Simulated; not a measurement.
# 8 CH4 in a periodic box: molecular dynamics, part 2 of 3

The plan is to see how the packed molecules move, order and perhaps react. The start is relaxed first. Runs: 300 steps of 0.5 fs under a Langevin thermostat at 350 K; 400 steps of 0.5 fs at constant energy, with velocities drawn for 350 K. The molecules were packed at random to 0.529 g/cm³.

DFT PBE+D3(BJ), plane waves, PAW, scalar-relativistic, no spin polarisation.

## 4. Run 1

300 steps of 0.5 fs under a Langevin thermostat at 350 K, from the relaxed start.

Contents of input.yaml:

```yaml
accuracy: low
crystal:
  lattice:
    - [7.387659, 0.0, 0.0]
    - [0.0, 7.387659, 0.0]
    - [0.0, 0.0, 7.387659]
  atoms:
    - { symbol: C, position: [0.03417336, 0.92505262, 0.53019829] }
    - { symbol: H, position: [0.03847054, 0.81967124, 0.6344733] }
    - { symbol: H, position: [0.06888388, 1.05589294, 0.59017693] }
    - { symbol: H, position: [-0.10222335, 0.93204707, 0.47297525] }
    - { symbol: H, position: [0.13143516, 0.89238499, 0.42282823] }
    - { symbol: C, position: [0.64768423, 0.35016905, 0.93299216] }
    - { symbol: H, position: [0.51253179, 0.31541009, 0.883205] }
    - { symbol: H, position: [0.64336082, 0.36590782, 1.08055346] }
    - { symbol: H, position: [0.69125053, 0.47661924, 0.87008143] }
    - { symbol: H, position: [0.74347205, 0.24267149, 0.89758619] }
    - { symbol: C, position: [0.84298544, 0.38709343, 0.46244109] }
    - { symbol: H, position: [0.93039587, 0.42663411, 0.57564801] }
    - { symbol: H, position: [0.92679707, 0.33685681, 0.35102917] }
    - { symbol: H, position: [0.76542673, 0.50505119, 0.41704404] }
    - { symbol: H, position: [0.74963466, 0.28085691, 0.50693174] }
    - { symbol: C, position: [0.34074377, 0.44120597, 0.52219737] }
    - { symbol: H, position: [0.27582206, 0.36164463, 0.62899274] }
    - { symbol: H, position: [0.39956029, 0.34856513, 0.4217141] }
    - { symbol: H, position: [0.4478228, 0.52468937, 0.58179167] }
    - { symbol: H, position: [0.24039072, 0.52806546, 0.45634744] }
    - { symbol: C, position: [0.75970501, 0.83574838, 0.09656713] }
    - { symbol: H, position: [0.87032711, 0.86977954, 0.18873706] }
    - { symbol: H, position: [0.64721101, 0.9307329, 0.11635794] }
    - { symbol: H, position: [0.71365796, 0.69718798, 0.12379963] }
    - { symbol: H, position: [0.80833101, 0.84525032, -0.04378092] }
    - { symbol: C, position: [0.24238752, 0.66029774, 0.07479797] }
    - { symbol: H, position: [0.12889136, 0.58622634, 0.13620174] }
    - { symbol: H, position: [0.26116258, 0.78991036, 0.14521699] }
    - { symbol: H, position: [0.21329902, 0.68646008, -0.06829022] }
    - { symbol: H, position: [0.36623532, 0.5789915, 0.0854657] }
    - { symbol: C, position: [0.52552801, 0.90016449, 0.65252955] }
    - { symbol: H, position: [0.56178684, 1.02675272, 0.72047627] }
    - { symbol: H, position: [0.60804165, 0.7899778, 0.70880731] }
    - { symbol: H, position: [0.55139305, 0.91262469, 0.50602637] }
    - { symbol: H, position: [0.38146913, 0.870471, 0.67570911] }
    - { symbol: C, position: [0.14900805, 0.16193778, 0.98388925] }
    - { symbol: H, position: [0.11582337, 0.29094279, 0.91826645] }
    - { symbol: H, position: [0.24482316, 0.1859496, 1.09511745] }
    - { symbol: H, position: [0.21003705, 0.06967885, 0.88507048] }
    - { symbol: H, position: [0.02557957, 0.1013593, 1.03809263] }
basis:
  ecutwfc: 420.0
kpoints:
  mp_grid: { grid: [1, 1, 1] }
hamiltonian:
  xc: pbe
  dispersion: d3bj
scf:
  occupations: { method: fermi_dirac, width: 0.02 }
  lower_state_search: "off"
md:
  timestep: 0.5
  n_steps: 300
  ensemble: nvt_langevin
  temperature: 350.0
  initial_velocities: maxwell_boltzmann
  seed: 11042
  friction: 0.02
```

Run with:

```
dft run input.yaml --threads 1 --pin off --max-ram 3072MiB --backend cpu --events-out ev --progress --plain --runs-dir out
```

What it wrote, shortened:

```text
Warning: md: disabling space-group detection — thermal motion breaks the input geometry's symmetry, so no spatial operation reduces the k-mesh or symmetrises the density; time reversal is kept, so that k and −k are solved as one point where they differ and the mesh holds both, and exact [...]
Warning: RAYON_NUM_THREADS=1 ignored (pool sized by the plan → 1); use --threads N
[...]
Pseudopotentials: kind: paw
Pseudopotential: C, paw, valence charge 4, recommended cutoff 420 eV (normal), C.paw
Pseudopotential: H, paw, valence charge 1, recommended cutoff 420 eV (normal), H.paw
Functional definition: PBE
[...]
Bands: 72, of which v1, the nominal top of the filled ones, is band 32 counted from 1 (31 counted from 0)
Symmetry: 1 space group operations
k-points: 1
[...]
SCF iter   1: F=—  HF=-2526.733320 eV  |F-HF|=—  |Δ(HF+E_count)|=         —  Δρ=2.05e-3  dr2=1.69e-2  ethr=1.77e-3  ⟨swp⟩=6.0  Hψ=349  notcnv=0  defer=14
[...]
md step     0: t =     0.00 fs  T =   341.2 K  F+E_penalty+E_count = -2526.74377628 eV  E_kin = 1.764399 eV  (7 SCF iters)
[...]
md step     2: t =     1.00 fs  T =   323.9 K  F+E_penalty+E_count = -2526.57438779 eV  E_kin = 1.674842 eV  (7 SCF iters)
[...]
md step     3: t =     1.50 fs  T =   289.7 K  F+E_penalty+E_count = -2526.39868519 eV  E_kin = 1.497947 eV  (7 SCF iters)
```

## 5. The output, continued: dynamics from the start

The log, continued, shortened:

```text
md step     4: t =     2.00 fs  T =   254.2 K  F+E_penalty+E_count = -2526.21625015 eV  E_kin = 1.314262 eV  (6 SCF iters)
[...]
md step    20: t =    10.00 fs  T =   272.2 K  F+E_penalty+E_count = -2526.24091753 eV  E_kin = 1.407462 eV  (7 SCF iters)
[...]
md step    36: t =    18.00 fs  T =   187.2 K  F+E_penalty+E_count = -2525.71591192 eV  E_kin = 0.968077 eV  (5 SCF iters)
[...]
  atom   3  H      0.10316463     0.26006927     0.00170477
  atom   4  H     -0.72300251     1.40119874     0.54571977
  atom   5  H     -0.01357185     0.78464728    -0.39248539
  atom   6  C     -1.73452896    -1.26956209     1.85274222
  atom   7  H     -0.08568215     0.40499345    -0.45397292
  atom   8  H      0.94652568    -0.32355556    -1.43049678
[...]
--- MD trajectory: 300 steps, t = 0.0 → 150.0 fs ---
  final state: T = 332.1 K   F+E_penalty+E_count = -2525.07371855 eV   E_kin = 1.717215 eV
```

Wall time 3 min (1 thread of AMD EPYC 9B45 (Zen 5), shared host); peak memory 0.47 GiB.

## 6. Frames and traces

One step in 22; energies are changes from step 0; msd is the mean square displacement from the start, the centre of mass held:

```csv
time (fs),T (K),potential energy change (meV/atom),msd H (Å²),msd C (Å²)
0.0,341,0.0,0.000,0.000
11.0,330,6.8,0.033,0.005
22.0,305,14.4,0.123,0.016
33.0,223,23.9,0.241,0.026
44.0,263,28.8,0.329,0.040
55.0,295,26.2,0.437,0.044
66.0,279,22.9,0.505,0.047
77.0,285,20.6,0.577,0.045
88.0,326,21.2,0.632,0.053
99.0,300,26.0,0.711,0.072
110.0,274,27.6,0.835,0.090
121.0,308,28.4,0.966,0.116
132.0,294,29.4,1.089,0.130
143.0,359,35.1,1.232,0.154
150.0,332,41.8,1.316,0.173
```

time (fs), T (K) and a bar:
```
      0.0        341 ###########################
      6.5        211 ####
     13.0        301 ####################
     19.5        188 
     26.0        316 ######################
     32.5        237 #########
     39.0        263 #############
     45.5        242 #########
     52.0        278 ################
     58.5        253 ###########
     65.0        293 ##################
     71.5        250 ###########
     78.5        287 #################
     85.0        261 #############
     91.5        326 ########################
     98.0        300 ####################
    104.5        332 #########################
    111.0        298 ###################
    117.5        296 ###################
    124.0        300 ####################
    130.5        335 ##########################
    137.0        288 ##################
    143.5        359 ##############################
    150.0        332 #########################
```

Pair distribution over the second half of the run:

```csv
r (Å),g H–H,g C–H,g C–C
0.68,0.00,0.00,0.00
0.84,0.00,0.00,0.00
1.00,0.00,8.67,0.00
1.16,0.00,12.25,0.00
1.32,0.00,0.00,0.00
1.48,0.01,0.00,0.00
1.64,1.12,0.00,0.00
1.80,4.40,0.00,0.00
1.96,0.66,0.00,0.00
2.12,0.21,0.00,0.00
2.28,0.43,0.00,0.00
2.44,0.73,0.01,0.00
2.60,0.74,0.12,0.00
2.76,0.92,0.31,0.00
2.92,0.76,0.81,0.00
3.08,0.78,1.34,0.00
3.24,0.90,1.19,0.13
3.40,1.12,1.24,0.39
3.56,1.20,1.31,1.34
```

First peaks of g(r) (not always the tallest), and, where a minimum follows, the mean number of second-named atoms round a first-named one up to the next minimum:

```csv
pair,peak (Å),height,minimum (Å),neighbours
H–H,1.80,4.4,2.12,3.2
C–H,1.08,18.5,1.40,4.0
```

Maxima of the velocity power spectrum (cm⁻¹, relative height; resolution about 440 cm⁻¹): 1330 (71), 3110 (71).

## 7. Positions and forces

Positions (Å) and forces (eV/Å):

```xyz
40
Lattice="7.388 0.000 0.000 0.000 7.388 0.000 0.000 0.000 7.388" Properties=species:S:1:pos:R:3:forces:R:3 pbc="T T T" time_fs=75.0 T=269 dE=0.9269
C     0.078    6.794    4.058    0.822   -0.115    1.108
H     0.549    6.224    4.939   -0.881    0.611   -1.218
H    -0.325    7.755    4.420    0.246   -0.242   -0.034
H    -0.720    6.263    3.555   -0.195   -0.431    0.075
H     0.863    6.979    3.320    0.066    0.124   -0.010
C     4.949    2.571    6.884    0.082   -1.033    0.221
H     4.144    1.836    6.690    0.247    0.276    0.016
H     4.742    3.047    7.855   -0.097    0.446   -0.515
H     5.069    3.197    5.989   -0.129    0.268    0.535
H     5.877    1.995    7.047   -0.229    0.105   -0.239
C     6.211    2.912    3.348   -2.639    1.789    0.070
H     6.623    3.212    4.297    0.436   -0.274    0.481
H     6.954    2.687    2.634    1.015    0.133   -0.991
H     5.536    3.838    3.062    1.264   -1.790    0.045
H     5.572    2.025    3.422   -0.112    0.145    0.253
C     2.390    3.167    3.828    1.545    0.088    0.056
H     1.661    2.444    3.517   -0.572   -0.312   -0.116
H     3.123    3.316    3.009   -0.087   -0.399    0.449
H     2.889    2.826    4.762   -0.153    0.177   -0.578
H     1.990    4.155    3.977   -0.676    0.405    0.272
C     5.525    6.283    0.817   -1.854    0.418    1.167
H     6.404    6.913    1.029   -0.535   -0.092    0.111
H     5.058    5.806    1.745    0.609    1.018   -0.676
H     5.820    5.418    0.287    0.520   -0.891   -1.140
H     4.688    6.821    0.260    1.166   -0.470    0.609
C     1.637    4.460    0.560   -1.834   -0.628   -0.219
H     0.575    4.159    0.857    0.964    0.299   -1.110
H     1.846    5.164    1.315    0.664    1.476    0.732
H     1.821    4.824   -0.477   -0.449   -0.213    0.714
H     2.240    3.613    0.796    0.675   -0.838   -0.115
C     3.843    6.610    4.780    0.740    0.310    0.500
H     4.707    7.340    4.739   -1.176   -0.514   -0.009
H     4.271    5.616    4.709    0.218   -0.414    0.134
H     3.130    6.681    3.970   -0.081    0.459   -0.406
H     3.286    6.676    5.730    0.275    0.129   -0.180
C     1.195    0.940    7.135    0.651    0.386   -0.647
H     0.490    1.773    7.135   -0.177   -0.201    0.371
H     2.068    1.178    7.753   -0.079    0.010    0.048
H     1.523    0.857    6.093    0.185   -0.047   -0.001
H     0.795   -0.024    7.412   -0.437   -0.167    0.241
40
Lattice="7.388 0.000 0.000 0.000 7.388 0.000 0.000 0.000 7.388" Properties=species:S:1:pos:R:3:forces:R:3 pbc="T T T" time_fs=150.0 T=332 dE=1.6701
C    -0.237    7.000    3.857    0.436   -2.762   -1.748
H     0.296    6.738    4.728    0.377    0.022    1.659
H    -1.319    7.014    3.988    0.103    0.260    0.002
H     0.057    6.087    3.197   -0.723    1.401    0.546
H     0.221    7.861    3.427   -0.014    0.785   -0.393
C     4.924    2.620    6.794   -1.734   -1.270    1.853
H     4.981    1.598    7.255   -0.086    0.405   -0.454
H     4.270    3.177    7.562    0.947   -0.324   -1.431
H     4.456    2.503    5.805    0.190    0.394    0.301
H     5.939    2.943    6.789    0.775    0.780   -0.269
C     6.088    2.600    3.253   -2.608   -0.624   -0.544
H     6.624    2.325    4.155   -0.595    0.305    0.577
H     6.832    2.775    2.548    1.485    0.428   -1.634
H     5.369    3.464    3.194    0.854   -0.472    0.807
H     5.480    1.735    2.842    0.690    0.611    0.646
C     2.162    2.818    4.188    0.798   -0.983    2.327
H     1.915    1.936    3.590    0.040   -0.051    0.132
H     3.181    3.165    3.951   -0.398    0.071   -0.010
H     2.128    2.571    5.338    0.141    0.154   -2.091
H     1.415    3.564    4.065   -0.563    0.928   -0.435
C     5.596    6.193    0.705   -1.661    1.331    1.202
H     5.432    6.998    1.558    0.585   -1.583   -1.426
H     5.374    5.166    1.136    0.002    1.169   -0.681
H     6.620    6.226    0.343    0.191    0.084    0.032
H     4.888    6.557   -0.122    0.889   -1.038    1.040
C     1.600    4.345    0.552    0.247    1.175    0.082
H     0.616    4.199    1.014   -0.235   -0.296   -0.762
H     1.959    5.183    1.140    0.317    0.643    0.198
H     1.661    4.732   -0.526   -0.343   -1.232    1.396
H     2.273    3.555    0.888   -0.064   -0.390   -0.708
C     3.436    6.492    5.226   -0.082    0.620   -1.916
H     3.573    7.447    5.755   -0.112   -0.385   -0.263
H     4.335    5.922    5.156    0.812   -0.651    0.690
H     3.253    6.633    4.131   -0.225    0.576    0.506
H     2.600    5.903    5.555   -0.220   -0.295    0.548
C     1.382    0.610    7.363    0.454    0.932    0.419
H     0.360    0.970    7.231    0.101    0.470   -0.290
H     1.524    0.503    8.449    0.156   -0.274   -0.213
H     2.195    1.262    6.957   -0.910   -0.048    0.325
H     1.476   -0.307    6.826   -0.015   -0.868   -0.022
```

On run 1: Against a set 350 K the second half averages 304 K with a spread of 32 K (in equilibrium 40 atoms would scatter by about 45 K, over a far longer run). Over the second half H atoms stand 0.9 Å (root mean square) from where they began, and the farthest move is 2.1 Å.

[end of part 2 of 3]
